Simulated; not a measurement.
**Y3S: a trial structure relaxed**

Where does Y3S go from the start given, Cu3Pd type (P4/mmm, No. 123)?

Program: an electronic-structure code. Level of theory: DFT PBE, scalar-relativistic, plane waves, PAW. These are calculated values, not measurements.

## 1. The system as given

It takes space group P4/mmm (No. 123, tetragonal). The conventional cell has a = 4.606 Å, b = 4.606 Å, c = 4.559 Å, α = 90.00°, β = 90.00°, γ = 90.00°. Y (site symmetry mmm) has 8 Y at 3.24 to 3.26 Å and 4 S at 3.24 Å as nearest neighbours. Around Y (site symmetry 4/mmm) lie 8 Y at 3.24 Å and 4 S at 3.26 Å. S (site symmetry 4/mmm) is surrounded by 12 Y at 3.24 to 3.26 Å.

Structure file:

```
Y S
1.0
     4.60634    0.00000    0.00000
     0.00000    4.60634    0.00000
     0.00000    0.00000    4.55899
Y S
3 1
Cartesian
  0.0000 2.3032 2.2795
  2.3032 0.0000 2.2795
  2.3032 2.3032 0.0000
  0.0000 0.0000 0.0000
```

## 2. A first look at the start

Input file input.yaml:

```yaml
crystal:
  lattice:
    - [4.6063398163, 0.0, 0.0]
    - [0.0, 4.6063398163, 0.0]
    - [0.0, 0.0, 4.5589930722]
  atoms:
    - { symbol: "Y", position: [0.0, 0.5, 0.5] }
    - { symbol: "Y", position: [0.5, 0.0, 0.5] }
    - { symbol: "Y", position: [0.5, 0.5, 0.0] }
    - { symbol: S, position: [0.0, 0.0, 0.0] }
basis:
  ecutwfc: 420
kpoints:
  mp_grid: { grid: [4, 4, 4] }
hamiltonian:
  xc: pbe
scf:
  occupations: { method: gaussian, width: 0.1 }
  lower_state_search: "off"
output:
  forces: true
  stress: true
  eigenvalues: true
```

Launch:

```console
$ dft run input.yaml --threads 1 --pin off --max-ram 2560MiB --backend cpu --events-out ev --progress --plain --runs-dir out
```

Output, shortened:

```text
[...]
SCF converged after 6 iterations
Free energy (F): -12448.968250 eV
[...]
E sigma→0 (E₀):  -12448.952553 eV
Entropy (-TS):   -0.031395 eV (-7.849 meV/atom)
Fermi energy:    11.878157 eV
[...]
--- Forces (eV/Å), atoms counted from 1 ---
  atom   1  Y      0.00000000     0.00000000     0.00000000
  atom   2  Y      0.00000000    -0.00000000     0.00000000
  atom   3  Y      0.00000000     0.00000000     0.00000000
  atom   4  S     -0.00000000     0.00000000     0.00000000
[...]
--- Stress (GPa, compression-positive) ---
        0.842900       0.000000       0.000000
        0.000000       0.842900       0.000000
        0.000000       0.000000       0.576272
  P = ⅓ Tr σ = 0.7540 GPa (7.540 kbar)
--- Band table (eV; the first three rows and the last of 18) ---
  k-point 0: bands = ["-30.7024", "-30.4932", "-30.4733", "-11.1441", "-11.1441", "-11.1387", "-10.6319", "-10.6220", "-10.6220", "-10.1831", "-10.1831", "-10.1723", "-2.0237", "7.9870", "7.9870", "8.0097", "8.2024", "10.1161", "10.1339", "10.8033", "10.8362", "10.8362", "11.1279", "14.7530"]
[...]
```

It took 2 s on 1 thread of Arm Neoverse V2, shared host; peak memory 0.33 GiB.

The probe gives pressure 0.8 GPa, largest force 0.00 eV/Å, gap on this mesh none (metal). The gap decides the next run's mesh: 10×10×10 points.

## 3. The relaxation

input.yaml, as its differences from that of step 2:

```diff
@@ -13,3 +13,3 @@
 kpoints:
-  mp_grid: { grid: [4, 4, 4] }
+  mp_grid: { grid: [10, 10, 10] }
 hamiltonian:
@@ -18,3 +18,2 @@
   occupations: { method: gaussian, width: 0.1 }
-  lower_state_search: "off"
 output:
@@ -23 +22,6 @@
   eigenvalues: true
+relax:
+  adjacent_minimum: "off"
+  f_tol: 0.01
+  max_steps: 80
+  cell: { stress_tol: 0.05 }
```

Launch:

```console
$ dft run input.yaml --threads 1 --pin off --max-ram 2560MiB --backend cpu --events-out ev --progress --plain --runs-dir out
```

Output:

```text
Warning: RAYON_NUM_THREADS=1 ignored (pool sized by the plan → 1); use --threads N
Engine: dft, aarch64-unknown-linux-gnu
Pseudopotentials: kind: paw
Pseudopotential: Y, paw, valence charge 11, recommended cutoff 420 eV (normal), Y.paw
Pseudopotential: S, paw, valence charge 6, recommended cutoff 420 eV (normal), S.paw
Functional definition: PBE
  parameter kappa = 0.804
  parameter beta = 0.06672455060314922
  exchange = pbe_x(kappa = kappa, mu = beta*pi^2/3)
  correlation = pbe_c(beta = beta)
Crystal: 4 atoms, lattice volume = 96.734 Å³
Basis set: ecut = 420 eV, 1903 PW (Γ), exchange–correlation on 64×64×64 points (8 copies of the dense FFT grid, shifted against one another)
Bands: 24, of which v1, the nominal top of the filled ones, is band 20 counted from 1 (19 counted from 0)
Symmetry: 16 space group operations
Space group: P4/mmm (ITA 123), of the structure as read, at distance tolerance 4.6e-5 Å
k-points: 126 of 1000
Non-local potential: Y, projectors of the file, l = 0: 3, l = 1: 2, l = 2: 2, l = 3: 1
Non-local potential: S, projectors of the file, l = 0: 2, l = 1: 2, l = 2: 2
PAW form: soft (Blöchl's): semilocal exchange-correlation on the pseudo side does not see the compensation charge
PAW one-centre angular grid: Y, 590 points (default); XC on 64 Gauss nodes
PAW one-centre angular grid: S, 110 points (default); XC on 64 Gauss nodes
Initial density: superposition of atomic densities (neutral atoms: chi_scale 0, normalization atom), corrected by the library's trained network
Initial wavefunctions: pseudopotential atomic-orbital guess
Functional: x = pbe(κ = 0.804, μ = 0.2195149727645171), c = pbe(β = 0.06672455060314922)
SCF iter   1: F=—  HF=-12448.991534 eV  |F-HF|=—  |Δ(HF+E_count)|=         —  Δρ=3.54e-3  dr2=1.36e-2  ethr=1.77e-3  ⟨swp⟩=5.4  Hψ=11877  notcnv=0
preconditioner: auto → Kerker (q_TF=auto, 2.345 Å⁻¹)  [metal: Δε(μ)=0.001 eV  Ē_g=5.126 eV  σ=0.100 eV  W_gap=0.01  n_scr=18 (ndim 8)  ℏωp=14.6 eV  f_vac=0.000  D(μ)=5.77/eV (n_scr^D=56)]
SCF iter   2: F=—  HF=-12448.988815 eV  |F-HF|=—  |Δ(HF+E_count)|=   2.72e-3  Δρ=2.07e-3  dr2=4.42e-3  ethr=3.48e-5  ⟨swp⟩=2.3  Hψ=5497  notcnv=0
SCF iter   3: F=—  HF=-12448.988697 eV  |F-HF|=—  |Δ(HF+E_count)|=   1.18e-4  Δρ=5.55e-4  dr2=3.46e-4  ethr=1.13e-5  ⟨swp⟩=1.7  Hψ=3567  notcnv=0
SCF iter   4: F=—  HF=-12448.988702 eV  |F-HF|=—  |Δ(HF+E_count)|=   4.62e-6  Δρ=8.40e-5  dr2=6.20e-6  ethr=8.88e-7  ⟨swp⟩=1.1  Hψ=3055  notcnv=0
SCF iter   5: F=—  HF=-12448.988816 eV  |F-HF|=—  |Δ(HF+E_count)|=   1.14e-4  Δρ=2.28e-5  dr2=5.23e-7  ethr=1.59e-8  ⟨swp⟩=2.3  Hψ=4255  notcnv=0
SCF iter   6: F=-12448.988817 eV  HF=-12448.988817 eV  |F-HF|=1.03e-8  |Δ(HF+E_count)|=   1.18e-7  Δρ=4.01e-6  dr2=2.45e-8  ethr=2.56e-10  ⟨swp⟩=5.4  Hψ=11600  notcnv=0
SCF 1 converged in 6 iterations: F = -12448.988817 eV  dr2 = 2.45e-8
relax step   1: F+E_penalty+E_count = -12448.98881652 eV  Δ(F+E_penalty+E_count) = +0.000e0 eV  max|allowed force component| = 1.024e-28 eV/Å  Δτ_max = 0.0000 Å  P = +1.005 GPa  Ω = 96.734 Å³  (6 SCF iters, dr2 threshold 1.00e-7 eV, accepted)
Crystal: 4 atoms, lattice volume = 99.154 Å³
Basis set: ecut = 420 eV, 1935 PW (Γ), exchange–correlation on 64×64×64 points (8 copies of the dense FFT grid, shifted against one another)
Initial density: handed on by an earlier stage of this run
Initial wavefunctions: those handed on with the density
iter 1 solved again at ethr=5.67e-5 eV; its pass at ethr=3.10e-3 eV (dr2=2.21e-2 eV) is discarded
SCF iter   1: F=—  HF=-12449.001785 eV  |F-HF|=—  |Δ(HF+E_count)|=         —  Δρ=2.50e-3  dr2=2.24e-2  ethr=5.67e-5  ⟨swp⟩=1.0  Hψ=15104  notcnv=0
preconditioner: auto → Kerker (q_TF=auto, 2.335 Å⁻¹)  [metal: Δε(μ)=0.001 eV  Ē_g=5.116 eV  σ=0.100 eV  W_gap=0.01  n_scr=18 (ndim 8)  ℏωp=14.4 eV  f_vac=0.000  D(μ)=6.13/eV (n_scr^D=80)]
SCF iter   2: F=—  HF=-12448.997948 eV  |F-HF|=—  |Δ(HF+E_count)|=   3.84e-3  Δρ=1.13e-3  dr2=5.22e-3  ethr=5.67e-5  ⟨swp⟩=2.0  Hψ=3379  notcnv=0
SCF iter   3: F=—  HF=-12448.996768 eV  |F-HF|=—  |Δ(HF+E_count)|=   1.18e-3  Δρ=3.53e-4  dr2=2.88e-4  ethr=1.34e-5  ⟨swp⟩=2.0  Hψ=3852  notcnv=0
SCF iter   4: F=—  HF=-12448.996804 eV  |F-HF|=—  |Δ(HF+E_count)|=   3.60e-5  Δρ=7.02e-5  dr2=3.96e-6  ethr=7.38e-7  ⟨swp⟩=2.0  Hψ=3528  notcnv=0
SCF iter   5: F=-12448.996805 eV  HF=-12448.996805 eV  |F-HF|=3.08e-8  |Δ(HF+E_count)|=   1.45e-6  Δρ=1.17e-5  dr2=1.90e-7  ethr=1.03e-9  ⟨swp⟩=6.4  Hψ=14283  notcnv=0
SCF 2 converged in 5 iterations: F = -12448.996805 eV  dr2 = 1.90e-7
relax step   2: F+E_penalty+E_count = -12448.99680513 eV  Δ(F+E_penalty+E_count) = -7.989e-3 eV  max|allowed force component| = 3.353e-30 eV/Å  Δτ_max = 0.0000 Å  P = +0.057 GPa  Ω = 99.154 Å³  energy of the carried Pulay correction = -5.760e-5 eV  (5 SCF iters, dr2 threshold 4.00e-7 eV, accepted)
Crystal: 4 atoms, lattice volume = 99.377 Å³
Basis set: ecut = 420 eV, 1919 PW (Γ), exchange–correlation on 64×64×64 points (8 copies of the dense FFT grid, shifted against one another)
iter 1 solved again at ethr=1.47e-6 eV; its pass at ethr=3.10e-3 eV (dr2=5.72e-4 eV) is discarded
SCF iter   1: F=—  HF=-12448.997414 eV  |F-HF|=—  |Δ(HF+E_count)|=         —  Δρ=4.22e-4  dr2=5.73e-4  ethr=1.47e-6  ⟨swp⟩=2.1  Hψ=15849  notcnv=0
preconditioner: auto → Kerker (q_TF=auto, 2.334 Å⁻¹)  [metal: Δε(μ)=0.001 eV  Ē_g=5.070 eV  σ=0.100 eV  W_gap=0.01  n_scr=18 (ndim 8)  ℏωp=14.4 eV  f_vac=0.000  D(μ)=6.14/eV (n_scr^D=80)]
SCF iter   2: F=—  HF=-12448.997332 eV  |F-HF|=—  |Δ(HF+E_count)|=   8.21e-5  Δρ=2.19e-4  dr2=1.33e-4  ethr=1.47e-6  ⟨swp⟩=1.6  Hψ=3120  notcnv=0
SCF iter   3: F=—  HF=-12448.997304 eV  |F-HF|=—  |Δ(HF+E_count)|=   2.81e-5  Δρ=6.83e-5  dr2=1.34e-5  ethr=3.42e-7  ⟨swp⟩=1.4  Hψ=3095  notcnv=0
SCF iter   4: F=—  HF=-12448.997402 eV  |F-HF|=—  |Δ(HF+E_count)|=   9.82e-5  Δρ=2.13e-5  dr2=5.23e-7  ethr=3.45e-8  ⟨swp⟩=2.0  Hψ=3683  notcnv=0
SCF iter   5: F=-12448.997402 eV  HF=-12448.997402 eV  |F-HF|=6.71e-9  |Δ(HF+E_count)|=   2.05e-8  Δρ=4.59e-6  dr2=2.70e-8  ethr=1.29e-10  ⟨swp⟩=3.1  Hψ=12023  notcnv=0
SCF 3 converged in 5 iterations: F = -12448.997402 eV  dr2 = 2.70e-8
relax step   3: F+E_penalty+E_count = -12448.99740206 eV  Δ(F+E_penalty+E_count) = -5.969e-4 eV  max|allowed force component| = 6.222e-29 eV/Å  Δτ_max = 0.0000 Å  P = -0.017 GPa  Ω = 99.377 Å³  energy of the carried Pulay correction = -6.283e-5 eV  (5 SCF iters, dr2 threshold 5.03e-8 eV, accepted)
[... from here on, the SCF cycles and remarks between the steps are left out ...]
relax step   4: F+E_penalty+E_count = -12448.99838651 eV  Δ(F+E_penalty+E_count) = -9.844e-4 eV  max|allowed force component| = 8.677e-30 eV/Å  Δτ_max = 0.0000 Å  P = -0.026 GPa  Ω = 99.428 Å³  energy of the carried Pulay correction = -6.399e-5 eV  (5 SCF iters, dr2 threshold 1.55e-7 eV, accepted)
relax step   5: F+E_penalty+E_count = -12449.00498517 eV  Δ(F+E_penalty+E_count) = -6.599e-3 eV  max|allowed force component| = 2.465e-30 eV/Å  Δτ_max = 0.0000 Å  P = +0.007 GPa  Ω = 99.502 Å³  energy of the carried Pulay correction = -6.557e-5 eV  (5 SCF iters, dr2 threshold 2.78e-7 eV, accepted)
relax step   6: F+E_penalty+E_count = -12449.02772300 eV  Δ(F+E_penalty+E_count) = -2.274e-2 eV  max|allowed force component| = 5.325e-30 eV/Å  Δτ_max = 0.0000 Å  P = +0.228 GPa  Ω = 99.492 Å³  energy of the carried Pulay correction = -6.499e-5 eV  (6 SCF iters, dr2 threshold 4.00e-7 eV, accepted)
relax step   7: F+E_penalty+E_count = -12449.08176254 eV  Δ(F+E_penalty+E_count) = -5.404e-2 eV  max|allowed force component| = 1.321e-29 eV/Å  Δτ_max = 0.0000 Å  P = +0.653 GPa  Ω = 99.583 Å³  energy of the carried Pulay correction = -6.663e-5 eV  (6 SCF iters, dr2 threshold 4.00e-7 eV, accepted)
relax step   8: F+E_penalty+E_count = -12449.18915680 eV  Δ(F+E_penalty+E_count) = -1.074e-1 eV  max|allowed force component| = 1.657e-29 eV/Å  Δτ_max = 0.0000 Å  P = +1.172 GPa  Ω = 100.355 Å³  energy of the carried Pulay correction = -8.412e-5 eV  (6 SCF iters, dr2 threshold 4.00e-7 eV, accepted)
relax step   9: F+E_penalty+E_count = -12449.37598223 eV  Δ(F+E_penalty+E_count) = -1.868e-1 eV  max|allowed force component| = 8.337e-29 eV/Å  Δτ_max = 0.0000 Å  P = +0.908 GPa  Ω = 101.929 Å³  energy of the carried Pulay correction = -1.198e-4 eV  (6 SCF iters, dr2 threshold 4.00e-7 eV, accepted)
relax step  10: F+E_penalty+E_count = -12449.31914513 eV  Δ(F+E_penalty+E_count) = +5.684e-2 eV  max|allowed force component| = 1.933e-29 eV/Å  Δτ_max = 0.0000 Å  P = +0.597 GPa  Ω = 104.066 Å³  energy of the carried Pulay correction = -1.676e-4 eV  (6 SCF iters, dr2 threshold 4.00e-7 eV, rejected (line search))
relax step  11: F+E_penalty+E_count = -12449.39839844 eV  Δ(F+E_penalty+E_count) = -2.242e-2 eV  max|allowed force component| = 4.536e-30 eV/Å  Δτ_max = 0.0000 Å  P = -0.325 GPa  Ω = 105.191 Å³  energy of the carried Pulay correction = -1.930e-4 eV  (9 SCF iters, accepted)
relax step  12: F+E_penalty+E_count = -12449.39959090 eV  Δ(F+E_penalty+E_count) = -1.192e-3 eV  max|allowed force component| = 6.508e-30 eV/Å  Δτ_max = 0.0000 Å  P = -0.051 GPa  Ω = 104.522 Å³  energy of the carried Pulay correction = -1.782e-4 eV  (5 SCF iters, dr2 threshold 4.00e-7 eV, accepted)
relax step  13: F+E_penalty+E_count = -12449.39966235 eV  Δ(F+E_penalty+E_count) = -7.145e-5 eV  max|allowed force component| = 3.254e-30 eV/Å  Δτ_max = 0.0000 Å  P = +0.001 GPa  Ω = 104.411 Å³  energy of the carried Pulay correction = -1.757e-4 eV  (5 SCF iters, dr2 threshold 4.92e-8 eV, accepted)
relax step  14: F+E_penalty+E_count = -12449.40505090 eV  Δ(F+E_penalty+E_count) = -5.389e-3 eV  max|allowed force component| = 1.035e-29 eV/Å  Δτ_max = 0.0000 Å  P = +0.095 GPa  Ω = 104.411 Å³  stress off target by 1.39e-1 GPa  SCF on the basis re-selected at this cell (its energy is not comparable with the rows above)  (5 SCF iters)
relax step  15: F+E_penalty+E_count = -12449.40518921 eV  Δ(F+E_penalty+E_count) = -1.383e-4 eV  max|allowed force component| = 1.814e-29 eV/Å  Δτ_max = 0.0000 Å  P = +0.004 GPa  Ω = 104.675 Å³  energy of the carried Pulay correction = -5.629e-6 eV  (5 SCF iters, dr2 threshold 4.84e-8 eV, accepted)
Basis set: ecut = 420 eV, 2009 PW (Γ), exchange–correlation on 80×80×50 points (8 copies of the dense FFT grid, shifted against one another)
iter 1 solved again at ethr=6.06e-8 eV; its pass at ethr=3.10e-3 eV (dr2=2.36e-5 eV) is discarded
SCF iter   1: F=—  HF=-12449.405092 eV  |F-HF|=—  |Δ(HF+E_count)|=         —  Δρ=5.06e-6  dr2=2.25e-8  ethr=6.06e-8  ⟨swp⟩=3.5  Hψ=21364  notcnv=0
preconditioner: auto → Kerker (q_TF=auto, 2.314 Å⁻¹)  [metal: Δε(μ)=0.029 eV  Ē_g=4.675 eV  σ=0.100 eV  W_gap=0.16  n_scr=18 (ndim 8)  ℏωp=14.1 eV  f_vac=0.000  D(μ)=4.46/eV (n_scr^D=38)]
SCF iter   2: F=—  HF=-12449.405195 eV  |F-HF|=—  |Δ(HF+E_count)|=   1.04e-4  Δρ=2.43e-6  dr2=5.06e-9  ethr=5.78e-11  ⟨swp⟩=2.0  Hψ=5482  notcnv=0
SCF iter   3: F=—  HF=-12449.405195 eV  |F-HF|=—  |Δ(HF+E_count)|=   1.56e-8  Δρ=9.44e-7  dr2=1.55e-9  ethr=1.30e-11  ⟨swp⟩=1.3  Hψ=3068  notcnv=0
SCF iter   4: F=—  HF=-12449.405195 eV  |F-HF|=—  |Δ(HF+E_count)|=  3.77e-10  Δρ=2.62e-7  dr2=7.22e-11  ethr=3.98e-12  ⟨swp⟩=2.0  Hψ=3662  notcnv=0
SCF iter   5: F=-12449.405195 eV  HF=-12449.405195 eV  |F-HF|=5.46e-12  |Δ(HF+E_count)|=  1.91e-10  Δρ=5.45e-8  dr2=7.83e-12  ethr=1.00e-12  ⟨swp⟩=4.0  Hψ=9376  notcnv=0
SCF 16 converged in 5 iterations: F = -12449.405195 eV  dr2 = 7.83e-12
relax step  16: F+E_penalty+E_count = -12449.40519531 eV  Δ(F+E_penalty+E_count) = -6.102e-6 eV  max|allowed force component| = 1.750e-29 eV/Å  Δτ_max = 0.0000 Å  P = +0.004 GPa  Ω = 104.675 Å³  stress off target by 5.76e-3 GPa  SCF on the basis re-selected at this cell (its energy is not comparable with the rows above)  (5 SCF iters)
basis re-selected at this cell: Δ(F+E_penalty+E_count) = -6.102e-6 eV, ΔP = -0.000 GPa vs the last step (what re-selecting the basis moved, of the pressure what is left beyond the Pulay correction that the steps carried, after the strain that the cell walked since its last selection, with what the two solves' SCF thresholds leave and, on support functions, any second-order correction that the steps lacked; it is no measure of the basis error at this ecutwfc). The dense FFT grid was sized anew with the basis: this SCF ran on 40×40×25 points, the steps before it on 36×36×25, so part of this shift can come from that change (see relax.cell in the input reference). This SCF's stress stands 5.76e-3 GPa from its target on what of the cell is left free (relax.cell.stress_tol is 5.00e-2 GPa) and its largest allowed force component is 1.75e-29 eV/Å (relax.f_tol is 1.00e-2 eV/Å): within both
SCF converged after 5 iterations
Free energy (F): -12449.405195 eV
Harris-Foulkes:  -12449.405195 eV  (|F-HF|=5.46e-12)
Internal energy: -12449.382876 eV  (E = F + TS)
E sigma→0 (E₀):  -12449.394036 eV
Entropy (-TS):   -0.022320 eV (-5.580 meV/atom)
Fermi energy:    10.596123 eV
--- Per-component energies (eV) ---
  E_band       = -305.816765
  E_kinetic    = 1025.011064
  E_local      = -1816.396986  (includes V_loc(G=0)·N_el)
  E_nonlocal   = 180.327316
  E_hartree    = 578.286717
  E_xc         = -618.031983
  E_vxc        = -686.080371  (∫ρ·V_xc dr)
  E_paw        = -9076.723982  (= ΣΔE_a)
  E_vpaw       = -165.251278  (= ΣTr[D̂ρ^β])
  E_aug_tail   = 0.000011  (compensation charges beyond the density's cutoff)
  E_ewald      = -2721.855034
  E_smearing   = -0.022320  (= −TS)
  E_closure    = 0.000000  (closes the sum)
  Σ components = -12449.405195   (vs F -12449.405195, Δ=0.00e0)
--- Forces (eV/Å), atoms counted from 1 ---
  atom   1  Y      0.00000000     0.00000000     0.00000000
  atom   2  Y      0.00000000    -0.00000000     0.00000000
  atom   3  Y     -0.00000000     0.00000000    -0.00000000
  atom   4  S     -0.00000000     0.00000000     0.00000000
  max |Σ_I F_I| component: 2.58e-29 eV/Å
--- Stress (GPa, compression-positive) ---
        0.005757       0.000000       0.000000
        0.000000       0.005757       0.000000
        0.000000       0.000000       0.000782
  P = ⅓ Tr σ = 0.0041 GPa (0.041 kbar)
--- Band table (eV; the first three rows and the last of 126) ---
  k-point 0: bands = ["-32.2215", "-32.1827", "-31.6287", "-12.5534", "-12.5534", "-12.2009", "-12.2009", "-12.1886", "-12.0769", "-11.4655", "-11.4655", "-11.4449", "-2.5187", "6.7772", "7.0195", "7.0195", "8.7392", "8.8939", "9.0062", "9.1280", "11.3772", "11.3772", "11.7305", "12.8470"]
  k-point 1: bands = ["-32.2178", "-32.1807", "-31.6284", "-12.5315", "-12.5315", "-12.2117", "-12.1968", "-12.1968", "-12.1056", "-11.4859", "-11.4859", "-11.4842", "-2.4685", "6.9326", "6.9896", "6.9896", "8.3689", "8.9441", "9.2195", "9.2222", "11.3098", "11.3098", "12.2339", "12.9444"]
  k-point 2: bands = ["-32.2082", "-32.1755", "-31.6277", "-12.4700", "-12.4700", "-12.2708", "-12.1852", "-12.1852", "-12.1799", "-11.5863", "-11.5444", "-11.5444", "-2.3323", "6.9095", "6.9095", "7.0643", "7.7854", "9.5009", "9.5179", "9.7079", "11.1605", "11.1605", "13.0550", "13.0550"]
  k-point 125: bands = ["-32.1720", "-32.1720", "-31.6259", "-12.6197", "-12.5589", "-12.5589", "-12.3032", "-12.1170", "-12.0824", "-11.5779", "-11.5779", "-11.4612", "-2.0508", "6.4159", "7.2844", "7.2844", "8.6695", "8.6922", "8.6922", "10.1725", "10.6928", "11.8266", "11.8266", "12.2796"]
--- Relaxed structure (14 steps of the walk, 13 accepted, 2 SCFs on fresh bases) ---
  F+E_penalty+E_count = -12449.40519531 eV   max|allowed force component| = 1.750e-29 eV/Å   (the final SCF, on the basis selected at the relaxed cell)
  cell:  # Å, volume = 104.6752 Å³
    - [5.389232292185568, -1.0146014284024756e-33, 0.0]
    - [-2.5606607478729146e-33, 5.389232292185568, 0.0]
    - [0.0, 0.0, 3.604044741585029]
  atoms:
    - { symbol: Y, position: [-3.4262336624023398e-34, 0.5, 0.5000000000000001] }
    - { symbol: Y, position: [0.5, 4.1685933139633414e-35, 0.5000000000000001] }
    - { symbol: Y, position: [0.5, 0.5, 0.0] }
    - { symbol: S, position: [3.385053883751832e-34, -4.495340877898283e-37, 0.0] }
```

Wall time 3.7 min (1 thread of Arm Neoverse V2, shared host); peak memory 0.52 GiB.

Step by step:

| step | energy from step 1 (eV/cell) | largest force component (eV/Å) | pressure (GPa) | volume (Å³) |
| --- | --- | --- | --- | --- |
| 1 | 0.0000 | 0.0000 | 1.00 | 96.73 |
| 2 | -0.0080 | 0.0000 | 0.06 | 99.15 |
| 3 | -0.0086 | 0.0000 | -0.02 | 99.38 |
| 4 | -0.0096 | 0.0000 | -0.03 | 99.43 |
| 5 | -0.0162 | 0.0000 | 0.01 | 99.50 |
| 6 | -0.0389 | 0.0000 | 0.23 | 99.49 |
| 7 | -0.0929 | 0.0000 | 0.65 | 99.58 |
| 8 | -0.2003 | 0.0000 | 1.17 | 100.36 |
| 9 | -0.3872 | 0.0000 | 0.91 | 101.93 |
| 10 | -0.3303 | 0.0000 | 0.60 | 104.07 |
| 11 | -0.4096 | 0.0000 | -0.32 | 105.19 |
| 12 | -0.4108 | 0.0000 | -0.05 | 104.52 |
| 13 | -0.4108 | 0.0000 | 0.00 | 104.41 |
| 14 | -0.4162 | 0.0000 | 0.09 | 104.41 |
| 15 | -0.4164 | 0.0000 | 0.00 | 104.68 |
| 16 | -0.4164 | 0.0000 | 0.00 | 104.68 |

Step 1 is the start. Steps 14, 16 each repeat the geometry before them on a plane-wave basis chosen anew, so the energy can jump there without any move. Step 10 was tried and not accepted.

|  | before | after | change |
| --- | --- | --- | --- |
| a (Å) | 4.606 | 5.389 | +17.0 % |
| b (Å) | 4.606 | 5.389 | +17.0 % |
| c (Å) | 4.559 | 3.604 | -20.9 % |
| volume (Å³/atom) | 24.18 | 26.17 | +8.2 % |
| shortest distance (Å) | 3.240 | 3.242 | 0.0 % |
| space group (0.01 Å) | P4/mmm | P4/mmm | same |

The run keeps the 16 symmetry operations of the start, so it could not have lowered the symmetry.

(Part 1 of 2 ends here.)
